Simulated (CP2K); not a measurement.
# SnH3OF (SMILES [OH][SnH2][F]) at PBE/TZV2P-MOLOPT-PBE-GTH (core potential)

Aim: the energy change on altering one bond length of SnH3OF at PBE/TZV2P-MOLOPT-PBE-GTH (core potential), from 2 runs. 

Program for the calculation: CP2K 2026.2.

1 further run of the same task is left out (set aside as unsound or not needed).

## Step 1: The structure to begin with

SnH3OF: 6 atoms, total charge 0, spin state singlet. SMILES: `[OH][SnH2][F]`. The coordinates come from a PBE0-D4/def2-TZVP relaxation. This is one conformer, not always the lowest.

Bond lengths: O1–Sn2 1.948 Å, Sn2–F3 1.922 Å, O1–H4 0.960 Å, Sn2–H5 1.701 Å, Sn2–H6 1.692 Å. Angles: O1–Sn2–F3 105.3°, O1–Sn2–H5 111.8°, O1–Sn2–H6 106.0°, F3–Sn2–H5 104.3°, F3–Sn2–H6 107.5°, Sn2–O1–H4 114.0°, H5–Sn2–H6 120.8°.

## Step 2: The energy at PBE/TZV2P-MOLOPT-PBE-GTH (core potential)

calc.inp reads:

```
&GLOBAL
  PROJECT calc
  RUN_TYPE ENERGY
  PRINT_LEVEL MEDIUM
&END

&FORCE_EVAL
  METHOD QUICKSTEP
  &DFT
    BASIS_SET_FILE_NAME BASIS_MOLOPT_UZH
    POTENTIAL_FILE_NAME POTENTIAL_UZH
    &QS
      METHOD GPW
      EPS_DEFAULT 1.0E-10
    &END
    &MGRID
      CUTOFF 400
      REL_CUTOFF 50
      NGRIDS 4
    &END
    &POISSON
      PERIODIC NONE
      POISSON_SOLVER MULTIPOLE
    &END
    &SCF
      SCF_GUESS ATOMIC
      EPS_SCF 1.0E-06
      MAX_SCF 150
      ADDED_MOS 3
      &DIAGONALIZATION
        ALGORITHM STANDARD
      &END
      &MIXING
        METHOD PULAY_MIXING
        ALPHA 0.3
        NBUFFER 8
      &END
    &END
    &XC
      &XC_FUNCTIONAL PBE
      &END
    &END
    &PRINT
      &MOMENTS
        PERIODIC F
        REFERENCE COM
        MAX_MOMENT 1
      &END
      &MO ON
        ENERGIES T
        OCCUPATION_NUMBERS T
        NDIGITS 6
        &EACH
          QS_SCF 0
        &END
        ADD_LAST NUMERIC
      &END
      &HIRSHFELD OFF
      &END
    &END
  &END
  &SUBSYS
    &CELL
      ABC 9.8 9.6 10.2
      PERIODIC NONE
    &END
    &COORD
      O     -1.414400    -0.333000    -0.425000
      Sn     0.302300     0.255900     0.283700
      F      1.409100    -1.315100     0.302100
      H     -1.368600    -0.685700    -1.316700
      H      1.096100     1.317100    -0.782100
      H      0.017500     0.696700     1.891900
    &END
    &TOPOLOGY
      &CENTER_COORDINATES
      &END
    &END
    &KIND O
      BASIS_SET TZV2P-MOLOPT-PBE-GTH-q6
      POTENTIAL GTH-PBE-q6
    &END
    &KIND Sn
      BASIS_SET TZV2P-MOLOPT-PBE-GTH-q14
      POTENTIAL GTH-PBE-q14
    &END
    &KIND F
      BASIS_SET TZV2P-MOLOPT-PBE-GTH-q7
      POTENTIAL GTH-PBE-q7
    &END
    &KIND H
      BASIS_SET TZV2P-MOLOPT-PBE-GTH-q1
      POTENTIAL GTH-PBE-q1
    &END
  &END
&END
```

Run with:

```
$ OMP_NUM_THREADS=1 cp2k.psmp -i calc.inp > calc.out 2>&1
```

The log of the run, shortened:

```text
CP2K| version string:                                       CP2K version 2026.2
[...]
 GLOBAL| Method name                                                        CP2K
[...]
 GLOBAL| Run type                                                         ENERGY
[...]
 DFT| Spin restricted Kohn-Sham (RKS) calculation                            RKS
 DFT| Multiplicity                                                             1
[...]
 DFT| Charge                                                                   0
[...]
 FUNCTIONAL| PBE:
 QS| Method:                                                                 GPW
[...]
 QS| Density cutoff [a.u.]:                                                200.0
[...]
 QS| Relative density cutoff [a.u.]:                                        25.0
[...]
                             - Atoms:                                          6
[...]
                             - Spherical basis functions:                    141
[...]
 Number of electrons:                                                         30
[...]
     1 NoMix/Diag. 0.30E+00    1.0     1.19115231      -109.3044130774 -1.09E+02
[...]
    19 Pulay/Diag. 0.30E+00    1.1     0.00000074      -109.5821367574 -8.32E-07
  *** SCF run converged in    19 steps ***
[...]
  Overlap energy of the core charge distribution:               0.00000009481299
  Self energy of the core charge distribution:               -217.46981014344976
  Core Hamiltonian energy:                                     63.38960860138569
  Hartree energy:                                              61.97026942975945
  Exchange-correlation energy:                                -17.47220473987494
  Total energy:                                              -109.58213675736656
[...]
                     Mulliken Population Analysis
 #  Atom  Element  Kind  Atomic population                           Net charge
       1     O        1          6.546269                             -0.546269
       2     Sn       2         12.882272                              1.117728
       3     F        3          7.521942                             -0.521942
       4     H        4          0.858124                              0.141876
       5     H        4          1.100921                             -0.100921
       6     H        4          1.090472                             -0.090472
 # Total charge                             30.000000                  0.000000
[...]
  Dipole moment [Debye]
    X= -0.6093538E-01 Y=  0.2219720E+01 Z= -0.5877862E+00  Total=      2.2970337
 ENERGY| Total FORCE_EVAL ( QS ) energy [hartree]           -109.582136757366555
[...]
```

Wall time 22 s (1 thread of Arm Neoverse V2, shared host); peak memory 1.2 GiB.

## Step 3: The distorted shape

run.inp reads:

```
&GLOBAL
   PROJECT run
   RUN_TYPE ENERGY
   PRINT_LEVEL MEDIUM
&END

&FORCE_EVAL
   METHOD QS
   &DFT
      BASIS_SET_FILE_NAME BASIS_MOLOPT_UZH
      POTENTIAL_FILE_NAME POTENTIAL_UZH
      # Quickstep
      &QS
         METHOD GPW
         EPS_DEFAULT 1.0E-10
      &END
      # plane-wave cutoff in Ry
      &MGRID
         CUTOFF 400
         REL_CUTOFF 50
         NGRIDS 4
      &END
      # isolated system
      &POISSON
         PERIODIC NONE
         POISSON_SOLVER MULTIPOLE
      &END
      # self-consistent field
      &SCF
         SCF_GUESS ATOMIC
         EPS_SCF 1.0E-06
         MAX_SCF 80
         ADDED_MOS 3
         &DIAGONALIZATION
            ALGORITHM STANDARD
         &END
         &MIXING
            METHOD BROYDEN_MIXING
            ALPHA 0.3
            NBUFFER 8
         &END
      &END
      &XC
         &XC_FUNCTIONAL PBE
         &END
      &END
      &PRINT
         &MOMENTS
            PERIODIC F
            REFERENCE COM
            MAX_MOMENT 1
         &END
         &MO ON
            ENERGIES T
            OCCUPATION_NUMBERS T
            NDIGITS 6
            &EACH
               QS_SCF 0
            &END
            ADD_LAST NUMERIC
         &END
         &HIRSHFELD OFF
         &END
      &END
   &END
   # structure
   &SUBSYS
      &CELL
         ABC 9.8 9.6 11.5
         PERIODIC NONE
      &END
      &COORD
         UNIT bohr
         O     -2.2422715    -1.2956756    -3.2343929
         Sn     1.0018213    -0.1828159    -1.8951440
         F      3.0933702    -3.1515756    -1.8603730
         H     -2.1557221    -1.9621820    -4.9194617
         H      2.5018859     1.8225615    -3.9092141
         H      0.0330702     1.3165722     3.5751729
      &END
      &TOPOLOGY
         &CENTER_COORDINATES
         &END
      &END
      &KIND O
         BASIS_SET TZV2P-MOLOPT-PBE-GTH-q6
         POTENTIAL GTH-PBE-q6
      &END
      &KIND Sn
         BASIS_SET TZV2P-MOLOPT-PBE-GTH-q14
         POTENTIAL GTH-PBE-q14
      &END
      &KIND F
         BASIS_SET TZV2P-MOLOPT-PBE-GTH-q7
         POTENTIAL GTH-PBE-q7
      &END
      &KIND H
         BASIS_SET TZV2P-MOLOPT-PBE-GTH-q1
         POTENTIAL GTH-PBE-q1
      &END
   &END
&END
```

Run with:

```
$ OMP_NUM_THREADS=1 cp2k.psmp run.inp > run.out
```

The log of the run, shortened:

```text
CP2K| version string:                                       CP2K version 2026.2
[...]
 GLOBAL| Method name                                                        CP2K
[...]
 GLOBAL| Run type                                                         ENERGY
[...]
 GENERATE| WARNING:: No connections detected for Hydrogen - Atom Nr:         6 !
 GENERATE|  Preliminary Number of Bonds generated:                             0
 GENERATE|  Achieved consistency in connectivity generation.
[...]
 DFT| Spin restricted Kohn-Sham (RKS) calculation                            RKS
 DFT| Multiplicity                                                             1
[...]
 DFT| Charge                                                                   0
[...]
 FUNCTIONAL| PBE:
 QS| Method:                                                                 GPW
[...]
 QS| Density cutoff [a.u.]:                                                200.0
[...]
 QS| Relative density cutoff [a.u.]:                                        25.0
[...]
                             - Atoms:                                          6
[...]
                             - Spherical basis functions:                    141
[...]
 Number of electrons:                                                         30
[...]
     1 NoMix/Diag. 0.30E+00    1.2     0.90526632      -109.2367229311 -1.09E+02
[...]
    23 Broy./Diag. 0.30E+00    1.5     0.00000068      -109.4775463489 -7.28E-07
  *** SCF run converged in    23 steps ***
[...]
  Overlap energy of the core charge distribution:               0.00000006284187
  Self energy of the core charge distribution:               -217.46981014344976
  Core Hamiltonian energy:                                     63.21385118390049
  Hartree energy:                                              62.12516067385364
  Exchange-correlation energy:                                -17.34674812605139
  Total energy:                                              -109.47754634890515
[...]
  Dipole moment [Debye]
    X=  0.1848340E+00 Y=  0.1730276E+01 Z= -0.1964536E+01  Total=      2.6243896
 ENERGY| Total FORCE_EVAL ( QS ) energy [hartree]           -109.477546348905150
[...]
```

Wall time 33 s (1 thread of Arm Neoverse V2, shared host); peak memory 1.5 GiB.

## Step 4: Summary of results

Level: PBE/TZV2P-MOLOPT-PBE-GTH (core potential).

```
                                                          quantity          value
                                         first shape: total energy  -109.58214 Eh
                                        first shape: dipole moment         2.30 D
                                          first shape: HOMO energy       -7.34 eV
                                          first shape: LUMO energy       -1.75 eV
                                        first shape: HOMO–LUMO gap        5.59 eV
                                     distorted shape: total energy  -109.47755 Eh
                                    distorted shape: dipole moment         2.62 D
                                      distorted shape: HOMO energy       -6.65 eV
                                      distorted shape: LUMO energy       -4.84 eV
                                    distorted shape: HOMO–LUMO gap        1.82 eV
energy change with the Sn2–H6 bond stretched from 1.692 to 3.045 Å       2.846 eV
```

In words: One bond (distorted shape) is far stretched, which a spin-restricted single reference describes badly; a broken-symmetry solution may lie lower. With the Sn2–H6 bond stretched from 1.692 to 3.045 Å the energy rises by 2.85 eV (275 kJ/mol). The first shape isn't relaxed at this level, so the change isn't measured from a minimum. A restricted reference can't describe the breaking bond well at this length.
